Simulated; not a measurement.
# Ti3CuBr: one candidate of a structure search, part 3 of 3

The task: take a trial cell of Ti3CuBr to zero force and stress.

DFT PBE, scalar-relativistic, plane waves, PAW. Earlier steps stand in the parts before.

## 5. Changing settings: mp_grid.grid [4, 4, 4], hubbard.sites [{species: Ti, l: d, u_eff: 1.0}], hubbard.double_counting fll

File input.yaml:

```yaml
crystal:
  lattice:
    - [4.985459716, 0.0, 0.0]
    - [0.0, 4.985459716, 0.0]
    - [0.0, 0.0, 4.6678029002]
  atoms:
    - { symbol: Ti, position: [0.5, 0.5, 0.5], spin: 0.81 }
    - { symbol: Ti, position: [0.0, 0.5, 0.0], spin: -0.38 }
    - { symbol: Ti, position: [0.5, 0.0, 0.0], spin: -0.38 }
    - { symbol: Cu, position: [0.5, 0.5, 0.0] }
    - { symbol: Br, position: [0.0, 0.0, 0.0] }
basis:
  ecutwfc: 420
kpoints:
  mp_grid: { grid: [4, 4, 4] }
hamiltonian:
  xc: pbe
  hubbard: { sites: [{ species: Ti, l: d, u_eff: 1.0 }], double_counting: fll }
scf:
  occupations: { method: gaussian, width: 0.1 }
output:
  forces: true
  eigenvalues: true
  stress: true
magnetization:
  spin_polarized: true
```

Command:

```
dft run input.yaml --threads 1 --pin off --max-ram 2560MiB --backend cpu --events-out ev --progress --plain --runs-dir out
```

The log of the run:

```text
Warning: RAYON_NUM_THREADS=1 ignored (pool sized by the plan → 1); use --threads N
Ti: projections on atomic orbitals take those of the free atom [Ne] 3s2 3p6 3d2 4s2, of charge +0.00 (hamiltonian.pseudopotentials.projection_atoms); the dataset's partial waves leave at most 4.1e-7 of an orbital's norm unspanned inside its sphere
Cu: projections on atomic orbitals take those of the free atom [Ne] 3s2 3p6 3d10 4s1, of charge +0.00 (hamiltonian.pseudopotentials.projection_atoms); the dataset's partial waves leave at most 2.0e-6 of an orbital's norm unspanned inside its sphere
Br: projections on atomic orbitals take those of the free atom [Ar 3d10] 4s2 4p5, of charge +0.00 (hamiltonian.pseudopotentials.projection_atoms); the dataset's partial waves leave at most 2.8e-6 of an orbital's norm unspanned inside its sphere
Engine: dft, x86_64-unknown-linux-gnu
Pseudopotentials: kind: paw
Pseudopotential: Ti, paw, valence charge 12, recommended cutoff 420 eV (normal), Ti.paw
Pseudopotential: Cu, paw, valence charge 19, recommended cutoff 420 eV (normal), Cu.paw
Pseudopotential: Br, paw, valence charge 7, recommended cutoff 420 eV (normal), Br.paw
Functional definition: PBE
  parameter kappa = 0.804
  parameter beta = 0.06672455060314922
  exchange = pbe_x(kappa = kappa, mu = beta*pi^2/3)
  correlation = pbe_c(beta = beta)
Crystal: 5 atoms, lattice volume = 116.017 Å³
Basis set: ecut = 420 eV, 2275 PW (Γ), exchange–correlation on 72×72×64 points (8 copies of the dense FFT grid, shifted against one another)
Bands: 39, of which v1, the nominal top of the filled ones, is band 31 counted from 1 (30 counted from 0)
Symmetry: 16 space group operations
Space group: P4/mmm (ITA 123), of the structure as read, at distance tolerance 4.9e-5 Å
Magnetic group: BNS 123.339 (UNI 999), of the structure as read, at distance tolerance 4.9e-5 Å
k-points: 18 of 64
Non-local potential: Ti, projectors of the file, l = 0: 3, l = 1: 2, l = 2: 3, l = 3: 1
Non-local potential: Cu, projectors of the file, l = 0: 3, l = 1: 2, l = 2: 3, l = 3: 1
Non-local potential: Br, projectors of the file, l = 0: 2, l = 1: 2, l = 2: 2
PAW form: soft (Blöchl's): semilocal exchange-correlation on the pseudo side does not see the compensation charge
PAW one-centre angular grid: Ti, 590 points (default); XC on 64 Gauss nodes
PAW one-centre angular grid: Cu, 590 points (default); XC on 64 Gauss nodes
PAW one-centre angular grid: Br, 110 points (default); XC on 64 Gauss nodes
Initial density: superposition of atomic densities (chi_scale 0.1, normalization cell, long waves kept (reshape's long-wave potential 0.01 eV rms))
Starting moments: Σ|m| = 1.57 μB on 3 of 5 sites
Initial wavefunctions: pseudopotential atomic-orbital guess
Functional: x = pbe(κ = 0.804, μ = 0.2195149727645171), c = pbe(β = 0.06672455060314922)
SCF iter   1: F=—  HF=-16905.903016 eV  |F-HF|=—  |Δ(HF+E_count)|=         —  Δρ=6.95e-2 (↑6.95e-2 ↓4.58e-2)  dr2=3.80e1  dr2_m=5.00e-1  M=1.480 μB ∫|m|=2.295 μB  β_m=0.30  ethr=3.10e-3  ⟨swp⟩=5.6  Hψ=4936  notcnv=0
preconditioner: auto → Kerker (q_TF=auto, 2.458 Å⁻¹)  [metal: Δε(μ)=0.010 eV  Ē_g=4.947 eV  σ=0.100 eV  W_gap=0.06  n_scr=26 (ndim 8)  ℏωp=18.9 eV  f_vac=0.027  D(μ)=9.45/eV (n_scr^D=104)]
spin=Collinear: Kerker preconditioning applied to the charge; magnetization (m = ρ↑ − ρ↓) channel mixes plain (no charge-response kernel on spin).
SCF iter   2: F=—  HF=-16904.915595 eV  |F-HF|=—  |Δ(HF+E_count)|=   9.87e-1  Δρ=6.64e-2 (↑6.64e-2 ↓4.74e-2)  dr2=2.60e1  dr2_m=4.42e-1  M=-0.528 μB ∫|m|=1.304 μB  β_m=0.30  ethr=3.10e-3  ⟨swp⟩=3.2  Hψ=2953  notcnv=0  defer=53
SCF iter   3: F=—  HF=-16903.154906 eV  |F-HF|=—  |Δ(HF+E_count)|=    1.76e0  Δρ=2.20e-2 (↑2.20e-2 ↓1.98e-2)  dr2=6.33e0  dr2_m=3.29e-2  M=0.361 μB ∫|m|=1.839 μB  β_m=0.30  ethr=3.10e-3  ⟨swp⟩=2.9  Hψ=2814  notcnv=0  defer=57
SCF iter   4: F=—  HF=-16902.054318 eV  |F-HF|=—  |Δ(HF+E_count)|=    1.10e0  Δρ=3.60e-2 (↑3.60e-2 ↓2.00e-2)  dr2=7.08e0  dr2_m=1.90e-1  M=0.885 μB ∫|m|=2.294 μB  β_m=0.30  ethr=3.10e-3  ⟨swp⟩=2.9  Hψ=2576  notcnv=0  defer=56
SCF iter   5: F=—  HF=-16901.663632 eV  |F-HF|=—  |Δ(HF+E_count)|=   3.91e-1  Δρ=1.14e-2 (↑1.14e-2 ↓1.04e-2)  dr2=5.57e-1  dr2_m=2.09e-2  M=0.253 μB ∫|m|=2.031 μB  β_m=0.30  ethr=3.10e-3  ⟨swp⟩=3.2  Hψ=2331  notcnv=0  defer=53
SCF iter   6: F=—  HF=-16901.641092 eV  |F-HF|=—  |Δ(HF+E_count)|=   2.25e-2  Δρ=8.57e-3 (↑6.90e-3 ↓8.57e-3)  dr2=2.57e-1  dr2_m=2.21e-2  M=0.210 μB ∫|m|=2.228 μB  β_m=1.00  ethr=8.98e-4  ⟨swp⟩=2.2  Hψ=1891  notcnv=0  defer=52
SCF iter   7: F=—  HF=-16901.694828 eV  |F-HF|=—  |Δ(HF+E_count)|=   5.37e-2  Δρ=1.43e-2 (↑1.43e-2 ↓3.41e-3)  dr2=4.46e-1  dr2_m=5.48e-2  M=0.280 μB ∫|m|=2.716 μB  β_m=1.00  ethr=4.14e-4  ⟨swp⟩=2.5  Hψ=2218  notcnv=0  defer=52
SCF iter   8: F=—  HF=-16901.728733 eV  |F-HF|=—  |Δ(HF+E_count)|=   3.39e-2  Δρ=1.14e-2 (↑1.14e-2 ↓4.03e-3)  dr2=4.78e-1  dr2_m=1.81e-2  M=0.252 μB ∫|m|=3.020 μB  β_m=1.00  ethr=4.14e-4  ⟨swp⟩=2.2  Hψ=1794  notcnv=0  defer=50
SCF iter   9: F=—  HF=-16901.774544 eV  |F-HF|=—  |Δ(HF+E_count)|=   4.58e-2  Δρ=1.57e-2 (↑1.57e-2 ↓4.91e-3)  dr2=6.31e-1  dr2_m=5.96e-2  M=-0.147 μB ∫|m|=2.841 μB  β_m=0.30  ethr=4.14e-4  ⟨swp⟩=3.3  Hψ=2850  notcnv=0  defer=47
SCF iter  10: F=—  HF=-16901.749862 eV  |F-HF|=—  |Δ(HF+E_count)|=   2.47e-2  Δρ=3.47e-3 (↑3.47e-3 ↓3.39e-3)  dr2=3.47e-2  dr2_m=7.66e-3  M=-0.071 μB ∫|m|=3.062 μB  β_m=0.30  ethr=4.14e-4  ⟨swp⟩=2.4  Hψ=1898  notcnv=0  defer=53
SCF iter  11: F=—  HF=-16901.767395 eV  |F-HF|=—  |Δ(HF+E_count)|=   1.75e-2  Δρ=2.95e-3 (↑2.95e-3 ↓2.06e-3)  dr2=3.94e-3  dr2_m=5.90e-3  M=-0.069 μB ∫|m|=3.165 μB  β_m=1.00  ethr=5.60e-5  ⟨swp⟩=2.0  Hψ=1882  notcnv=0  defer=54
SCF iter  12: F=—  HF=-16901.784518 eV  |F-HF|=—  |Δ(HF+E_count)|=   1.71e-2  Δρ=3.55e-3 (↑3.55e-3 ↓2.07e-3)  dr2=1.78e-2  dr2_m=5.80e-3  M=-0.151 μB ∫|m|=3.359 μB  β_m=1.00  ethr=6.36e-6  ⟨swp⟩=2.0  Hψ=2269  notcnv=0  defer=55
SCF iter  13: F=—  HF=-16901.797048 eV  |F-HF|=—  |Δ(HF+E_count)|=   1.25e-2  Δρ=2.36e-3 (↑2.01e-3 ↓2.36e-3)  dr2=5.36e-3  dr2_m=3.43e-3  M=-0.270 μB ∫|m|=3.491 μB  β_m=1.00  ethr=6.36e-6  ⟨swp⟩=2.1  Hψ=2232  notcnv=0  defer=53
SCF iter  14: F=—  HF=-16901.809494 eV  |F-HF|=—  |Δ(HF+E_count)|=   1.24e-2  Δρ=1.67e-3 (↑1.67e-3 ↓8.14e-4)  dr2=5.98e-3  dr2_m=7.27e-4  M=-0.330 μB ∫|m|=3.564 μB  β_m=1.00  ethr=6.36e-6  ⟨swp⟩=2.1  Hψ=2616  notcnv=0  defer=53
SCF iter  15: F=—  HF=-16901.819119 eV  |F-HF|=—  |Δ(HF+E_count)|=   9.62e-3  Δρ=1.80e-3 (↑1.16e-3 ↓1.80e-3)  dr2=1.29e-3  dr2_m=2.04e-3  M=-0.415 μB ∫|m|=3.656 μB  β_m=1.00  ethr=6.36e-6  ⟨swp⟩=2.1  Hψ=2070  notcnv=0  defer=53
SCF iter  16: F=—  HF=-16901.826406 eV  |F-HF|=—  |Δ(HF+E_count)|=   7.29e-3  Δρ=9.56e-4 (↑8.10e-4 ↓9.56e-4)  dr2=4.66e-4  dr2_m=6.61e-4  M=-0.453 μB ∫|m|=3.719 μB  β_m=0.30  ethr=2.07e-6  ⟨swp⟩=2.0  Hψ=2323  notcnv=0  defer=53
Mixer restart at iter 16: flushing history
spin-set hold released at iteration 16 (site moments' squared step at or under half its running peak, from the soft ceiling on): the magnetisation degrees of freedom join the quasi-Newton model from the next iteration; the mixer history was flushed
SCF iter  17: F=—  HF=-16901.832954 eV  |F-HF|=—  |Δ(HF+E_count)|=   6.55e-3  Δρ=1.55e-3 (↑7.82e-4 ↓1.55e-3)  dr2=1.27e-3  dr2_m=1.28e-3  M=-0.491 μB ∫|m|=3.752 μB  β_m=0.65  ethr=7.51e-7  ⟨swp⟩=2.0  Hψ=1751  notcnv=0  defer=53
SCF iter  18: F=—  HF=-16901.842282 eV  |F-HF|=—  |Δ(HF+E_count)|=   9.33e-3  Δρ=1.61e-3 (↑1.61e-3 ↓1.22e-3)  dr2=2.80e-3  dr2_m=1.46e-3  M=-0.525 μB ∫|m|=3.829 μB  β_m=0.55  ethr=7.51e-7  ⟨swp⟩=2.4  Hψ=2354  notcnv=0  defer=53
SCF iter  19: F=—  HF=-16901.847326 eV  |F-HF|=—  |Δ(HF+E_count)|=   5.04e-3  Δρ=1.70e-3 (↑1.01e-3 ↓1.70e-3)  dr2=6.22e-3  dr2_m=1.21e-3  M=-0.636 μB ∫|m|=3.904 μB  β_m=0.86  ethr=7.51e-7  ⟨swp⟩=2.4  Hψ=2391  notcnv=0  defer=54
SCF iter  20: F=—  HF=-16901.849065 eV  |F-HF|=—  |Δ(HF+E_count)|=   1.74e-3  Δρ=1.36e-3 (↑1.02e-3 ↓1.36e-3)  dr2=4.69e-3  dr2_m=4.35e-4  M=-0.672 μB ∫|m|=3.947 μB  β_m=0.68  ethr=7.51e-7  ⟨swp⟩=2.2  Hψ=2510  notcnv=0  defer=54
SCF iter  21: F=—  HF=-16901.849034 eV  |F-HF|=—  |Δ(HF+E_count)|=   3.18e-5  Δρ=7.02e-4 (↑5.13e-4 ↓7.02e-4)  dr2=1.62e-3  dr2_m=1.16e-4  M=-0.691 μB ∫|m|=3.975 μB  β_m=0.60  ethr=7.51e-7  ⟨swp⟩=2.1  Hψ=2533  notcnv=0  defer=56
SCF iter  22: F=—  HF=-16901.849003 eV  |F-HF|=—  |Δ(HF+E_count)|=   3.02e-5  Δρ=1.72e-4 (↑1.72e-4 ↓8.77e-5)  dr2=9.65e-5  dr2_m=9.11e-6  M=-0.705 μB ∫|m|=3.993 μB  β_m=0.64  ethr=7.51e-7  ⟨swp⟩=2.0  Hψ=2283  notcnv=0  defer=56
SCF iter  23: F=—  HF=-16901.849008 eV  |F-HF|=—  |Δ(HF+E_count)|=   4.71e-6  Δρ=1.05e-4 (↑1.05e-4 ↓5.92e-5)  dr2=4.18e-5  dr2_m=2.88e-6  M=-0.706 μB ∫|m|=3.992 μB  β_m=0.82  ethr=1.56e-7  ⟨swp⟩=2.1  Hψ=1700  notcnv=0  defer=61
SCF iter  24: F=—  HF=-16901.849011 eV  |F-HF|=—  |Δ(HF+E_count)|=   2.69e-6  Δρ=3.14e-5 (↑2.93e-5 ↓3.14e-5)  dr2=3.63e-6  dr2_m=2.54e-7  M=-0.706 μB ∫|m|=3.992 μB  β_m=0.91  ethr=6.75e-8  ⟨swp⟩=2.0  Hψ=1656  notcnv=0  defer=62
SCF iter  25: F=—  HF=-16901.849013 eV  |F-HF|=—  |Δ(HF+E_count)|=   1.65e-6  Δρ=2.73e-5 (↑2.73e-5 ↓2.29e-5)  dr2=2.20e-6  dr2_m=3.75e-8  M=-0.705 μB ∫|m|=3.992 μB  β_m=0.96  ethr=5.85e-9  ⟨swp⟩=2.3  Hψ=2252  notcnv=0  defer=62
SCF iter  26: F=—  HF=-16901.849013 eV  |F-HF|=—  |Δ(HF+E_count)|=   7.62e-8  Δρ=6.93e-6 (↑6.93e-6 ↓3.57e-6)  dr2=1.53e-7  dr2_m=1.17e-8  M=-0.705 μB ∫|m|=3.993 μB  β_m=0.90  ethr=3.55e-9  ⟨swp⟩=2.0  Hψ=1676  notcnv=0  defer=62
SCF iter  27: F=—  HF=-16901.849013 eV  |F-HF|=—  |Δ(HF+E_count)|=   5.72e-8  Δρ=9.13e-6 (↑9.13e-6 ↓5.83e-6)  dr2=3.37e-7  dr2_m=1.72e-8  M=-0.705 μB ∫|m|=3.993 μB  β_m=0.90  ethr=1.61e-10  ⟨swp⟩=10.8  Hψ=5881  notcnv=0
iter 28 met the thresholds in force, and the SCF goes on: an eigenvalue changes by 1.21 meV, over its tolerance of 0.50 meV (output.eigenvalues, Limitations)
SCF iter  28: F=-16901.849013 eV  HF=-16901.849013 eV  |F-HF|=7.40e-8  |Δ(HF+E_count)|=   4.23e-9  Δρ=5.40e-6 (↑5.40e-6 ↓2.78e-6)  dr2=8.49e-8  dr2_m=5.34e-9  M=-0.705 μB ∫|m|=3.993 μB  β_m=0.73  ethr=1.61e-10  ⟨swp⟩=2.6  Hψ=4856  notcnv=0
SCF iter  29: F=-16901.849013 eV  HF=-16901.849013 eV  |F-HF|=4.03e-9  |Δ(HF+E_count)|=   1.56e-9  Δρ=1.99e-6 (↑1.99e-6 ↓8.68e-7)  dr2=1.06e-8  dr2_m=8.36e-10  M=-0.705 μB ∫|m|=3.993 μB  ethr=1.37e-10  ⟨swp⟩=2.0  Hψ=4103  notcnv=0
SCF 1 converged in 29 iterations: F = -16901.849013 eV  dr2 = 1.06e-8
SCF converged after 29 iterations
an eigenvalue changed by more than its tolerance at an iteration that met the thresholds in force, so the SCF went on 1 time: the last check found none over its tolerance
Magnetization: -0.7049 μB (30.6475 up, 31.3525 down)
Absolute magnetization: 3.9960 μB (∫|ρ↑−ρ↓|, with the PAW one-centre terms)
Spin contamination: 1.4182 ħ² per cell (⟨S²⟩ above its minimum at these occupations)
Per-site moments (μB) at R_I (Å): [(1.1335818215614317, 0.96273434816625), (-0.8252883059652267, 1.028251066425), (-0.8252883059652262, 1.028251066425), (-0.021277667440443238, 0.96273434816625), (0.03209758572706806, 1.028251066425)]
Free energy (F): -16901.849013 eV
Harris-Foulkes:  -16901.849013 eV  (|F-HF|=4.03e-9)
Internal energy: -16901.825135 eV  (E = F + TS)
E sigma→0 (E₀):  -16901.837074 eV
Entropy (-TS):   -0.023877 eV (-4.775 meV/atom)
Fermi energy:    8.927235 eV
--- Per-component energies (eV) ---
  E_band       = -1181.630256
  E_kinetic    = 1249.137067
  E_local      = -10554.495800  (includes V_loc(G=0)·N_el)
  E_nonlocal   = 480.576973
  E_hartree    = 4593.886657
  E_xc         = -644.702222
  E_vxc        = -582.627351  (∫ρ·V_xc dr)
  E_hubbard    = 2.499065  (on-site DFT+U / exact-exchange correction)
  E_vhub       = 0.570629  (the Hubbard potential's part of the band-sum identity)
  E_paw        = -7045.782937  (= ΣΔE_a)
  E_vpaw       = -962.569401  (= ΣTr[D̂ρ^β])
  E_aug_tail   = 0.000634  (compensation charges beyond the density's cutoff)
  E_ewald      = -4982.944573
  E_smearing   = -0.023877  (= −TS)
  E_closure    = 0.000000  (closes the sum)
  Σ components = -16901.849013   (vs F -16901.849013, Δ=0.00e0)
--- Forces (eV/Å), atoms counted from 1 ---
  atom   1  Ti    -0.00000000    -0.00000000    -0.00000000
  atom   2  Ti     0.00000000    -0.00000000     0.00000000
  atom   3  Ti     0.00000000    -0.00000000    -0.00000000
  atom   4  Cu     0.00000000    -0.00000000    -0.00000000
  atom   5  Br     0.00000000     0.00000000     0.00000000
  max |Σ_I F_I| component: 2.00e-28 eV/Å
--- Stress (GPa, compression-positive) ---
        3.283410       0.000000      -0.000000
        0.000000       3.283410      -0.000000
       -0.000000      -0.000000       2.599501
  P = ⅓ Tr σ = 3.0554 GPa (30.554 kbar)
--- Band table (eV; the first three rows and the last of 36) ---
  k-point 0 ↑: bands = ["-104.9266", "-62.4533", "-62.1816", "-62.1816", "-48.7733", "-47.9625", "-47.9547", "-25.0651", "-25.0651", "-25.0325", "-24.4421", "-24.4421", "-24.2301", "-24.2301", "-24.0865", "-24.0779", "-9.0093", "2.8991", "2.8991", "3.2628", "3.8407", "4.2837", "4.5197", "4.5197", "4.6644", "4.7397", "7.3870", "7.7780", "8.6933", "9.1598", "9.1598", "9.7733", "10.3790", "10.4588", "10.4588", "10.7012", "10.7012", "10.7481", "10.8886"]
  k-point 1 ↑: bands = ["-104.9262", "-62.4536", "-62.1816", "-62.1816", "-48.7724", "-47.9625", "-47.9545", "-25.0643", "-25.0643", "-25.0402", "-24.4422", "-24.4422", "-24.2307", "-24.2307", "-24.0882", "-24.0787", "-8.9984", "2.9237", "2.9237", "3.3619", "3.9437", "4.4285", "4.6223", "4.6223", "4.6824", "4.7529", "7.7167", "7.9058", "8.7627", "8.9426", "8.9426", "9.0363", "9.6208", "9.6208", "9.7708", "10.2503", "10.6545", "10.6545", "10.7050"]
  k-point 2 ↑: bands = ["-104.9257", "-62.4539", "-62.1816", "-62.1816", "-48.7716", "-47.9625", "-47.9543", "-25.0636", "-25.0636", "-25.0478", "-24.4422", "-24.4422", "-24.2314", "-24.2314", "-24.0900", "-24.0795", "-8.9875", "2.9488", "2.9488", "3.1921", "4.2652", "4.7002", "4.7354", "4.7354", "4.7661", "5.0051", "7.2432", "8.0437", "8.3205", "8.6517", "8.6517", "8.8459", "9.2930", "9.2930", "9.7657", "10.1081", "10.4982", "10.5956", "10.5956"]
  k-point 17 ↓: bands = ["-104.9817", "-62.5077", "-62.2322", "-62.2322", "-48.8250", "-48.8250", "-47.5413", "-25.2921", "-25.1942", "-25.1907", "-25.1907", "-24.9816", "-24.9172", "-23.8573", "-23.8129", "-23.8129", "-8.6234", "1.5266", "1.5266", "2.9915", "4.7933", "4.7933", "4.8642", "5.0741", "5.0766", "5.8652", "6.8690", "7.1602", "7.1602", "9.1329", "9.1329", "9.1820", "9.4125", "9.4125", "9.6144", "9.6184", "10.1811", "10.1811", "10.5690"]
Occupation matrices written to <dir>
```

It took 51 s on 1 thread of Intel Xeon at 2.50GHz (Skylake/Cascade Lake), shared host; peak memory 0.57 GiB.

```tsv
run	ending	energy change	pressure (GPa)	gap (eV)	abs. moment (μB)	force (eV/Å)	cycles	time
step 4	converged	0	0.0	0.00	1.89	0.00	-	8.1 min
variant	converged	+539.4 meV/atom (U changed: no physical gain or loss)	3.1	0.00	4.00	0.00	29	51 s
```

Changing the k-point mesh and Hubbard U moves the energy by +539.4 meV/atom, and the pressure goes from 0.0 to 3.1 GPa and the absolute moment goes from 1.89 to 4.00 μB. The U term adds an energy of its own, so the shift says nothing about which run is better.

## 6. What came out

This closing draws on all 3 parts. Changes of volume or cell count from the first structure of part 1.

```
                              quantity                                                                      value
symmetry at the end (tolerance 0.05 Å)                                               space group P4/mmm (No. 123)
                     conventional cell  a = 4.985 Å, b = 4.985 Å, c = 4.668 Å, α = 90.00°, β = 90.00°, γ = 90.00°
                                volume                                                              23.20 Å³/atom
              energy over the elements                                                              +0.57 eV/atom
                       gap on the mesh                                                               none (metal)
                          total moment                                                               0.50 μB/cell
```

In words: The space group P4/mmm (No. 123) is kept, and the volume per atom grows by 17.0 % from the first guess. The formation energy is positive, so the separate elements lie lower. No finished test with a distortion of lower symmetry is shown, so the end may be a saddle point. Other magnetic orders were not searched.
